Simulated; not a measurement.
# HfMg3: a listed cell, distorted in several ways

Computed with an electronic-structure code (DFT PBE, scalar-relativistic, plane waves, PAW, unless a step's input says otherwise).

## Step 1: The system as given

It takes space group Pmm2 (No. 25, orthorhombic). Conventional cell: a = 3.026 Å, b = 5.089 Å, c = 5.794 Å, α = 90.00°, β = 90.00°, γ = 90.00°. Around Mg (site symmetry mm2) lie 8 Mg at 3.03 to 3.17 Å and 4 Hf at 3.26 to 3.28 Å. Around Mg (site symmetry mm2) lie 8 Mg at 3.03 to 3.35 Å and 4 Hf at 3.13 Å. Around Mg (site symmetry mm2) lie 10 Mg at 3.03 to 3.35 Å and 2 Hf at 3.12 Å. Hf (site symmetry mm2) has 2 Hf at 3.03 Å and 10 Mg at 3.12 to 3.28 Å as nearest neighbours.

Structure file:

```xyz
4
Lattice="3.0257 0.0000 0.0000 0.0000 5.0893 0.0000 0.0000 0.0000 5.7935" Properties=species:S:1:pos:R:3 pbc="T T T"
Mg    0.0000    5.0893    3.8126
Mg    0.0000    2.5447    1.9284
Mg    1.5129    2.5447    4.9197
Hf    1.5129    0.0000    0.9263
```

The structure comes from the Materials Project (structure only).

## Step 2: Strain and moves within a subgroup

What differs from the listed cell: strain xx, yy, zz, yz, xz, xy = -4.2, +0.6, +2.9, -0.3, +0.0, +0.0 %; atoms moved by 0.15 Å root mean square, at most 0.20 Å.

input.yaml

```yaml
crystal:
  lattice:
    - [2.8975941651, 0.0, 0.0]
    - [0.0, 5.1202660838, -0.0150135028]
    - [0.0, -0.0170908486, 5.9627943038]
  atoms:
    - { symbol: Mg, position: [0.0, -0.019824548, 0.6875046309] }
    - { symbol: Mg, position: [0.0, 0.514471742, 0.341698211] }
    - { symbol: Mg, position: [0.5, 0.5201693019, 0.824703638] }
    - { symbol: Hf, position: [0.5, -0.0148164958, 0.1460935201] }
basis:
  ecutwfc: 420
kpoints:
  mp_grid: { grid: [14, 8, 8] }
hamiltonian:
  xc: pbe
scf:
  occupations: { method: gaussian, width: 0.1 }
output:
  forces: true
  stress: true
  eigenvalues: true
```

What time and memory should one allow on 1 thread of an Arm CPU, shared host?

About 54 s, with a peak of 0.75 GiB.
